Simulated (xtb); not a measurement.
**A workflow on [AlH4]− (SMILES [AlH4-])**

We compute a geometry optimisation (singlet [AlH4]−, GFN2-xTB), then a geometry optimisation (singlet C2ClFO, GFN2-xTB), then a geometry optimisation (singlet C2H4AlClFO−, GFN2-xTB) of AlH4 and its partners. 

The calculation is run with xtb 6.7.1 later snapshot.

## Step 1: The molecule

The species is [AlH4]− (5 atoms), meant as a singlet with charge -1. SMILES: `[AlH4-]`. Geometry: a GFN2-xTB relaxation, a rough one for these elements and not checked as a minimum. The run starts from this shape.

Bond lengths: Al1–H2 1.628 Å, Al1–H3 1.628 Å, Al1–H4 1.628 Å, Al1–H5 1.627 Å. Angles: H2–Al1–H3 109.4°, H2–Al1–H4 109.5°, H2–Al1–H5 109.4°, H3–Al1–H4 109.5°, H3–Al1–H5 109.4°, H4–Al1–H5 109.6°.

## Step 2: A geometry optimisation at GFN2-xTB (run 1)

The input, struc.xyz:

```xyz
5

Al    -0.00002     0.00006    -0.00108
H      1.44351    -0.50427     0.55641
H     -1.18297    -0.60450     0.93913
H     -0.20384    -0.51713    -1.53071
H     -0.05667     1.62585     0.03625
```

Started as:

```console
$ xtb struc.xyz -o tight -c -1 --parallel 1 > xtb.out
```

The log of the run:

```text
* xtb version 6.7.1
[...]
          :  # basis functions                  14          :
[...]
          :  # electrons                         8          :
[...]
          :  Hamiltonian                  GFN2-xTB          :
[...]
          :  net charge                         -1          :
          :  unpaired electrons                  0          :
[...]
   *** convergence criteria satisfied after 11 iterations ***
[...]
   *** GEOMETRY OPTIMIZATION CONVERGED AFTER 1 ITERATIONS ***
[...]
   *** convergence criteria satisfied after 3 iterations ***
[...]
         ::                     SUMMARY                     ::
         :::::::::::::::::::::::::::::::::::::::::::::::::::::
         :: total energy              -3.343697786172 Eh    ::
         :: gradient norm              0.000273903994 Eh/a0 ::
         :: HOMO-LUMO gap              6.916229886218 eV    ::
         ::.................................................::
         :: SCC energy                -3.357740160604 Eh    ::
         :: -> isotropic ES            0.142237404303 Eh    ::
         :: -> anisotropic ES          0.007045381410 Eh    ::
         :: -> anisotropic XC          0.001189650971 Eh    ::
         :: -> dispersion             -0.004424212127 Eh    ::
         :: repulsion energy           0.014042374432 Eh    ::
         :: add. restraining           0.000000000000 Eh    ::
         :: total charge              -1.000000000000 e     ::
         :::::::::::::::::::::::::::::::::::::::::::::::::::::
[...]
         4        2.0000           -0.1952724              -5.3136 (HOMO)
         5                          0.0588944               1.6026 (LUMO)
[...]
     #   Z          covCN         q      C6AA      α(0)
     1  13          3.419     0.321    94.420    19.801
     2   1          0.855    -0.330    28.855     8.416
     3   1          0.855    -0.331    28.872     8.419
     4   1          0.855    -0.330    28.738     8.399
     5   1          0.855    -0.330    28.803     8.409
[...]
     #   Z sym  total        # sym  WBO       # sym  WBO       # sym  WBO
 ---------------------------------------------------------------------------
     1  13      3.316 --     4      0.829     5      0.829     2      0.829
                             3      0.829
     2   1      0.891 --     1      0.829
     3   1      0.891 --     1      0.829
     4   1      0.891 --     1      0.829
     5   1      0.891 --     1      0.829
 ---------------------------------------------------------------------------
[...]
molecular dipole:
                 x           y           z       tot (Debye)
 q only:       -0.000       0.000      -0.003
   full:       -0.000       0.000      -0.004       0.009
molecular quadrupole (traceless):
[...]
          | TOTAL ENERGY               -3.343697786172 Eh   |
          | GRADIENT NORM               0.000273903994 Eh/α |
          | HOMO-LUMO GAP               6.916229886218 eV   |
           -------------------------------------------------
[...]
```

Standard error:

```text
normal termination of xtb
```

It also wrote xtbopt.xyz:

```text
5
 energy: -3.343697786172 gnorm: 0.000273903994 xtb: 6.7.1
Al          -0.00002000000000        0.00006000000000       -0.00108000000000
H            1.44351000000000       -0.50427000000000        0.55641000000000
H           -1.18297000000000       -0.60450000000000        0.93913000000000
H           -0.20384000000000       -0.51713000000000       -1.53071000000000
H           -0.05667000000000        1.62585000000000        0.03625000000000
```

Run time: 0.027 s. Hardware: 1 thread of Arm Neoverse V1, shared host.

## Step 3: C2ClFO: a geometry optimisation at GFN2-xTB (run 2)

The input, struc.xyz:

```xyz
5

O     -1.00299000    -0.76788000     1.59046000
C     -0.38674000    -0.41319000     0.67278000
C      0.26568000     0.07881000    -0.34361000
F      1.19336000    -0.59591000    -1.04684000
Cl    -0.06931000     1.69818000    -0.87280000
```

Started as:

```console
$ xtb struc.xyz --opt tight | tee run.log
```

The log of the run (excerpt; [...] marks lines left out):

```text
* xtb version 6.7.1
[...]
          :  # basis functions                  26          :
[...]
          :  # electrons                        28          :
[...]
          :  Hamiltonian                  GFN2-xTB          :
[...]
          :  net charge                          0          :
          :  unpaired electrons                  0          :
[...]
   *** convergence criteria satisfied after 12 iterations ***
[...]
   *** GEOMETRY OPTIMIZATION CONVERGED AFTER 1 ITERATIONS ***
[...]
   *** convergence criteria satisfied after 3 iterations ***
[...]
         ::                     SUMMARY                     ::
         :::::::::::::::::::::::::::::::::::::::::::::::::::::
         :: total energy             -17.558228939257 Eh    ::
         :: gradient norm              0.000424585342 Eh/a0 ::
         :: HOMO-LUMO gap              2.173822763545 eV    ::
         ::.................................................::
         :: SCC energy               -17.685384574411 Eh    ::
         :: -> isotropic ES            0.022192667859 Eh    ::
         :: -> anisotropic ES          0.001598746091 Eh    ::
         :: -> anisotropic XC         -0.002545182495 Eh    ::
         :: -> dispersion             -0.002735124777 Eh    ::
         :: repulsion energy           0.127155635155 Eh    ::
         :: add. restraining           0.000000000000 Eh    ::
         :: total charge              -0.000000000000 e     ::
         :::::::::::::::::::::::::::::::::::::::::::::::::::::
[...]
        14        2.0000           -0.4140757             -11.2676 (HOMO)
        15                         -0.3341891              -9.0937 (LUMO)
[...]
molecular dipole:
                 x           y           z       tot (Debye)
 q only:       -0.194      -0.019       0.235
   full:       -0.215       0.241       0.109       0.867
molecular quadrupole (traceless):
[...]
          | TOTAL ENERGY              -17.558228939257 Eh   |
          | GRADIENT NORM               0.000424585342 Eh/α |
          | HOMO-LUMO GAP               2.173822763545 eV   |
           -------------------------------------------------
[...]
```

Standard error:

```text
normal termination of xtb
```

Wall time 0.026 s (1 thread of Arm Neoverse V1, shared host).

## Step 4: C2H4AlClFO−: a structure relaxation at GFN2-xTB (run 3)

The input, struc.xyz:

```xyz
10
C2H4AlClFO
Al    -0.000020     0.000060    -0.001080
H      1.443510    -0.504270     0.556410
H     -1.182970    -0.604500     0.939130
H     -0.203840    -0.517130    -1.530710
H     -0.056670     1.625850     0.036250
O      3.024180     3.087140    -4.719310
C      2.005730     2.790970    -4.247360
C      0.882000     2.361240    -3.744030
F      0.030160     3.122320    -3.033060
Cl     0.403150     0.712590    -4.003390
```

Started as:

```console
$ xtb struc.xyz --chrg -1 --opt tight > out.txt 2> xtb.err
```

The log of the run (excerpt; [...] marks lines left out):

```text
* xtb version 6.7.1
[...]
          :  # basis functions                  40          :
[...]
          :  # electrons                        36          :
[...]
          :  Hamiltonian                  GFN2-xTB          :
[...]
          :  net charge                         -1          :
          :  unpaired electrons                  0          :
[...]
   *** convergence criteria satisfied after 28 iterations ***
[...]
   *** GEOMETRY OPTIMIZATION CONVERGED AFTER 74 ITERATIONS ***
[...]
   *** convergence criteria satisfied after 3 iterations ***
[...]
         ::                     SUMMARY                     ::
         :::::::::::::::::::::::::::::::::::::::::::::::::::::
         :: total energy             -20.928148519154 Eh    ::
         :: gradient norm              0.000354331404 Eh/a0 ::
         :: HOMO-LUMO gap              0.496152418086 eV    ::
         ::.................................................::
         :: SCC energy               -21.064739152351 Eh    ::
         :: -> isotropic ES            0.155935672630 Eh    ::
         :: -> anisotropic ES         -0.010898028031 Eh    ::
         :: -> anisotropic XC         -0.014300880526 Eh    ::
         :: -> dispersion             -0.010756525478 Eh    ::
         :: repulsion energy           0.136590633197 Eh    ::
         :: add. restraining           0.000000000000 Eh    ::
         :: total charge              -1.000000000000 e     ::
         :::::::::::::::::::::::::::::::::::::::::::::::::::::
[...]
        18        1.9999           -0.2175754              -5.9205 (HOMO)
        19        0.0001           -0.1993421              -5.4244 (LUMO)
[...]
molecular dipole:
                 x           y           z       tot (Debye)
 q only:       -0.465      -0.500       1.139
   full:       -0.660      -1.021       1.907       5.748
molecular quadrupole (traceless):
[...]
          | TOTAL ENERGY              -20.928148519154 Eh   |
          | GRADIENT NORM               0.000354331404 Eh/α |
          | HOMO-LUMO GAP               0.496152418086 eV   |
           -------------------------------------------------
[...]
```

Standard error:

```text
normal termination of xtb
```

It also wrote xtbopt.xyz:

```text
10
 energy: -20.928148519154 gnorm: 0.000354331404 xtb: 6.7.1
Al           0.12205939658909        0.00423954053880       -0.30704046758077
H            1.50417917040905       -0.48907866837687       -1.00675734688408
H           -0.18815511401632       -0.88242179326739        0.98002781869221
H           -1.19227563357531       -0.30978507649850       -1.27580186564222
H            0.20632623364427        1.57344360905955        0.10717457497234
O            3.13429912614672        2.96699810602148       -3.37776844931019
C            2.00611105302030        2.74870894756486       -3.61646801289400
C            0.77953585765564        2.37009749551893       -3.79663111456584
F           -0.02798005719771        2.88197535389755       -4.76560427753603
Cl           0.00112996732607        1.21009248554495       -2.68828085924600
```

It took 0.52 s on 1 thread of Arm Neoverse V1, shared host.

Steps, from the record of the run:

| step | energy from the first frame kept (eV) |
| --- | --- |
| 0 | 0.0000 |
| 3 | -0.0510 |
| 6 | -0.1430 |
| 9 | -0.2940 |
| 12 | -0.3606 |
| 15 | -0.4122 |
| 18 | -0.4566 |
| 21 | -0.4815 |
| 24 | -0.4894 |
| 27 | -0.4942 |
| 30 | -0.4967 |
| 33 | -0.5010 |
| 36 | -0.5056 |
| 39 | -0.5092 |
| 42 | -0.5120 |
| 45 | -0.5131 |
| 48 | -0.5140 |
| 51 | -0.5152 |
| 54 | -0.5167 |
| 57 | -0.5177 |
| 60 | -0.5185 |
| 63 | -0.5192 |
| 66 | -0.5195 |
| 69 | -0.5195 |
| 72 | -0.5197 |
| 73 | -0.5197 |

After the run. Bond lengths: O6–C7 1.174 Å, C7–C8 1.296 Å, C8–F9 1.361 Å, Al1–Cl10 2.672 Å, C8–Cl10 1.783 Å, Al1–H2 1.626 Å, Al1–H3 1.593 Å, Al1–H4 1.663 Å, Al1–H5 1.625 Å. Some angles: O6–C7–C8 172.8°, C7–C8–F9 123.4°, C7–C8–Cl10 121.1°, F9–C8–Cl10 115.3°, Al1–Cl10–C8 145.9°, H2–Al1–Cl10 78.0°, H3–Al1–Cl10 164.2°, H4–Al1–Cl10 62.0°, H5–Al1–Cl10 78.1°, H2–Al1–H3 110.1°.

## Step 5: Summary of results

```
                                       quantity          value
       run 1, GFN2-xTB: total energy at the end    -3.34370 Eh
                   run 1, GFN2-xTB: HOMO energy       -5.31 eV
                   run 1, GFN2-xTB: LUMO energy        1.60 eV
                 run 1, GFN2-xTB: HOMO–LUMO gap        6.92 eV
             run 1, GFN2-xTB: dispersion energy  -11.62 kJ/mol
run 1, GFN2-xTB: mean polarisability (D4 model)     53.4 bohr³
                C2ClFO: total energy at the end   -17.55823 Eh
                          C2ClFO: dipole moment         0.87 D
                            C2ClFO: HOMO energy      -11.27 eV
                            C2ClFO: LUMO energy       -9.09 eV
                          C2ClFO: HOMO–LUMO gap        2.17 eV
                      C2ClFO: dispersion energy   -7.18 kJ/mol
         C2ClFO: mean polarisability (D4 model)     41.2 bohr³
           C2H4AlClFO−: total energy at the end   -20.92815 Eh
                       C2H4AlClFO−: HOMO energy       -5.92 eV
                       C2H4AlClFO−: LUMO energy       -5.42 eV
                     C2H4AlClFO−: HOMO–LUMO gap        0.50 eV
                 C2H4AlClFO−: dispersion energy  -28.24 kJ/mol
    C2H4AlClFO−: mean polarisability (D4 model)     93.5 bohr³
```

Mulliken charges (C2ClFO) run from -0.17 on F4 to +0.24 on C2. The optimisation (C2H4AlClFO−) took 74 steps and changed the energy by -0.520 eV. Mulliken charges (C2H4AlClFO−) run from -0.33 on H2 to +0.34 on Al1.
